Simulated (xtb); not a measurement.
**CH3InO (In(CO)H3): GFN0-xTB**

What is the vertical singlet–triplet gap of CH3InO (In(CO)H3) at GFN0-xTB? 

The results are computed with xtb 6.7.1.

14 further runs of the same task are left out: 14 set aside as unsound or not needed.

## (1) The system as given

The species is CH3InO (6 atoms), meant as a singlet with charge 0. SMILES: `[H][In]([H])([H])<-[C-]#[O+]`. The shape comes from GFN1-xTB, which is rough for such elements, and wasn't checked as a minimum.

Bond lengths: In1–C2 2.441 Å, C2–O3 1.120 Å, In1–H4 1.701 Å, In1–H5 1.700 Å, In1–H6 1.701 Å. Angles: In1–C2–O3 178.1°, C2–In1–H4 93.1°, C2–In1–H5 94.1°, C2–In1–H6 93.2°, H4–In1–H5 119.8°, H4–In1–H6 119.5°, H5–In1–H6 119.7°.

## (2) Energy and forces at GFN0-xTB

.CHRG

```
0
```

.UHF

```
0
```

struc.xyz

```xyz
6
In(CO)H3
In    -0.01422000    -0.00086000    -0.94919000
C      0.01144000     0.01745000     1.49192000
O      0.04508000    -0.00470000     2.61120000
H      1.68372000     0.00068000    -1.05871000
H     -0.86906000     1.46380000    -1.07238000
H     -0.85696000    -1.47638000    -1.02284000
```

Started as:

```console
$ xtb --grad --gfn 0 --json -- struc.xyz > xtb.out
```

Standard output:

```text
* xtb version 6.7.1
[...]
          :  # basis functions                  24          :
[...]
          :  # electrons                        16          :
[...]
 Zeroth order Hamiltonian       ...        0 min,  0.000 sec ( 17.057%)
[...]
         ::                     SUMMARY                     ::
         :::::::::::::::::::::::::::::::::::::::::::::::::::::
         :: total energy              -8.378888209372 Eh    ::
         :: gradient norm              0.063037916018 Eh/a0 ::
         :: HOMO-LUMO gap              5.006792675148 eV    ::
         ::.................................................::
         :: H0 energy                 -8.393077302421 Eh    ::
         :: repulsion energy           0.077658869889 Eh    ::
         :: electrostat energy        -0.050497394049 Eh    ::
         :: -> Gsolv                   0.000000000000 Eh    ::
         ::    -> Gsasa                0.000000000000 Eh    ::
         ::    -> Gshift               0.000000000000 Eh    ::
         :: dispersion energy         -0.000941457557 Eh    ::
         :: short-range corr.         -0.012030925234 Eh    ::
         :: add. restraining           0.000000000000 Eh    ::
         :: total charge               0.000000000000 e     ::
         :::::::::::::::::::::::::::::::::::::::::::::::::::::
[...]
         8        2.0000           -0.4390821             -11.9480 (HOMO)
         9                         -0.2550858              -6.9412 (LUMO)
[...]
     #   Z          covCN         q      C6AA      α(0)
     1  49 In       3.459     0.321   278.385    31.363
     2   6 C        1.597     0.137    29.269     8.805
     3   8 O        0.856    -0.404    21.694     6.250
     4   1 H        0.906    -0.018     3.386     2.879
     5   1 H        0.906    -0.018     3.405     2.887
     6   1 H        0.906    -0.018     3.389     2.880
[...]
     #   Z sym  total        # sym  WBO       # sym  WBO       # sym  WBO
 ---------------------------------------------------------------------------
     1  49 In   3.018 --     5 H    0.814     6 H    0.813     4 H    0.813
                             2 C    0.529
     2   6 C    3.391 --     3 O    2.824     1 In   0.529
     3   8 O    2.889 --     2 C    2.824
     4   1 H    0.892 --     1 In   0.813
     5   1 H    0.893 --     1 In   0.814
     6   1 H    0.892 --     1 In   0.813
 ---------------------------------------------------------------------------
[...]
          | TOTAL ENERGY               -8.378888209372 Eh   |
          | GRADIENT NORM               0.063037916018 Eh/α |
          | HOMO-LUMO GAP               5.006792675148 eV   |
           -------------------------------------------------
[...]
```

Standard error:

```text
normal termination of xtb
```

Wall time 0.025 s (1 thread of AMD EPYC 9R45 (Zen 5), shared host).

## (3) The triplet

.CHRG is that of step 2.

.UHF

```
2
```

coord

```
$coord
     -0.026871905492     -0.001625164467     -1.793709140234  in
      0.021618466866      0.032975720875      2.819320199852  c
      0.085188853698     -0.008881712786      4.934452856623  o
      3.181769670555      0.001285013765     -2.000671945403  h
     -1.642285385867      2.766181101227     -2.026504501526  h
     -1.619419699759     -2.789953855875     -1.932887469312  h
$end
```

Started as:

```console
$ xtb coord --gfn 0 --grad | tee xtb.out
```

Standard output:

```text
* xtb version 6.7.1
[...]
          :  # basis functions                  24          :
[...]
          :  # electrons                        16          :
[...]
 Zeroth order Hamiltonian       ...        0 min,  0.000 sec ( 16.761%)
[...]
         ::                     SUMMARY                     ::
         :::::::::::::::::::::::::::::::::::::::::::::::::::::
         :: total energy              -8.196176508128 Eh    ::
         :: gradient norm              0.133354820965 Eh/a0 ::
         :: HOMO-LUMO gap              0.001783817252 eV    ::
         ::.................................................::
         :: H0 energy                 -8.210365601175 Eh    ::
         :: repulsion energy           0.077658869887 Eh    ::
         :: electrostat energy        -0.050497394048 Eh    ::
         :: -> Gsolv                   0.000000000000 Eh    ::
         ::    -> Gsasa                0.000000000000 Eh    ::
         ::    -> Gshift               0.000000000000 Eh    ::
         :: dispersion energy         -0.000941457557 Eh    ::
         :: short-range corr.         -0.012030925235 Eh    ::
         :: add. restraining           0.000000000000 Eh    ::
         :: total charge               0.000000000000 e     ::
         :::::::::::::::::::::::::::::::::::::::::::::::::::::
[...]
         9        0.5086           -0.2550858              -6.9412 (HOMO)
        10        0.4914           -0.2550203              -6.9395 (LUMO)
[...]
     #   Z          covCN         q      C6AA      α(0)
     1  49 in       3.459     0.321   278.385    31.363
     2   6 c        1.597     0.137    29.269     8.805
     3   8 o        0.856    -0.404    21.694     6.250
     4   1 h        0.906    -0.018     3.386     2.879
     5   1 h        0.906    -0.018     3.405     2.887
     6   1 h        0.906    -0.018     3.389     2.880
[...]
     #   Z sym  total        # sym  WBO       # sym  WBO       # sym  WBO
 ---------------------------------------------------------------------------
     1  49 in   2.872 --     5 h    0.811     6 h    0.810     4 h    0.810
                             2 c    0.393
     2   6 c    2.774 --     3 o    2.352     1 in   0.393
     3   8 o    2.419 --     2 c    2.352
     4   1 h    0.901 --     1 in   0.810
     5   1 h    0.902 --     1 in   0.811
     6   1 h    0.901 --     1 in   0.810
 ---------------------------------------------------------------------------
[...]
          | TOTAL ENERGY               -8.196176508128 Eh   |
          | GRADIENT NORM               0.133354820965 Eh/α |
          | HOMO-LUMO GAP               0.001783817252 eV   |
           -------------------------------------------------
[...]
```

Standard error:

```text
normal termination of xtb
```

Wall time 0.021 s (1 thread of AMD EPYC 9R45 (Zen 5), shared host).

## (4) Outcome

At GFN0-xTB:

| quantity | value |
| --- | --- |
| singlet: total energy | -8.37889 Eh |
| singlet: dipole moment | 5.69 D |
| singlet: HOMO energy | -11.95 eV |
| singlet: LUMO energy | -6.94 eV |
| singlet: HOMO–LUMO gap | 5.01 eV |
| singlet: dispersion energy | -2.47 kJ/mol |
| singlet: largest force on an atom | 2.289 eV/Å |
| singlet: mean polarisability (D4 model) | 55.1 bohr³ |
| triplet: total energy | -8.19618 Eh |
| triplet: dipole moment | 4.17 D |
| triplet: HOMO energy (partly filled) | -6.94 eV |
| triplet: LUMO energy | -6.94 eV |
| triplet: dispersion energy | -2.47 kJ/mol |
| triplet: largest force on an atom | 4.961 eV/Å |
| triplet: mean polarisability (D4 model) | 55.1 bohr³ |
| vertical energy of the triplet above the singlet | 4.972 eV |

The method runs without spin polarisation, so open shells lack the exchange term that lowers high spin: such gaps come out too high and can have the wrong sign. The largest force (singlet) is 2.29 eV/Å: the shape isn't a stationary point for this species at this level. At this shape the triplet lies 4.97 eV (480 kJ/mol) above the singlet.
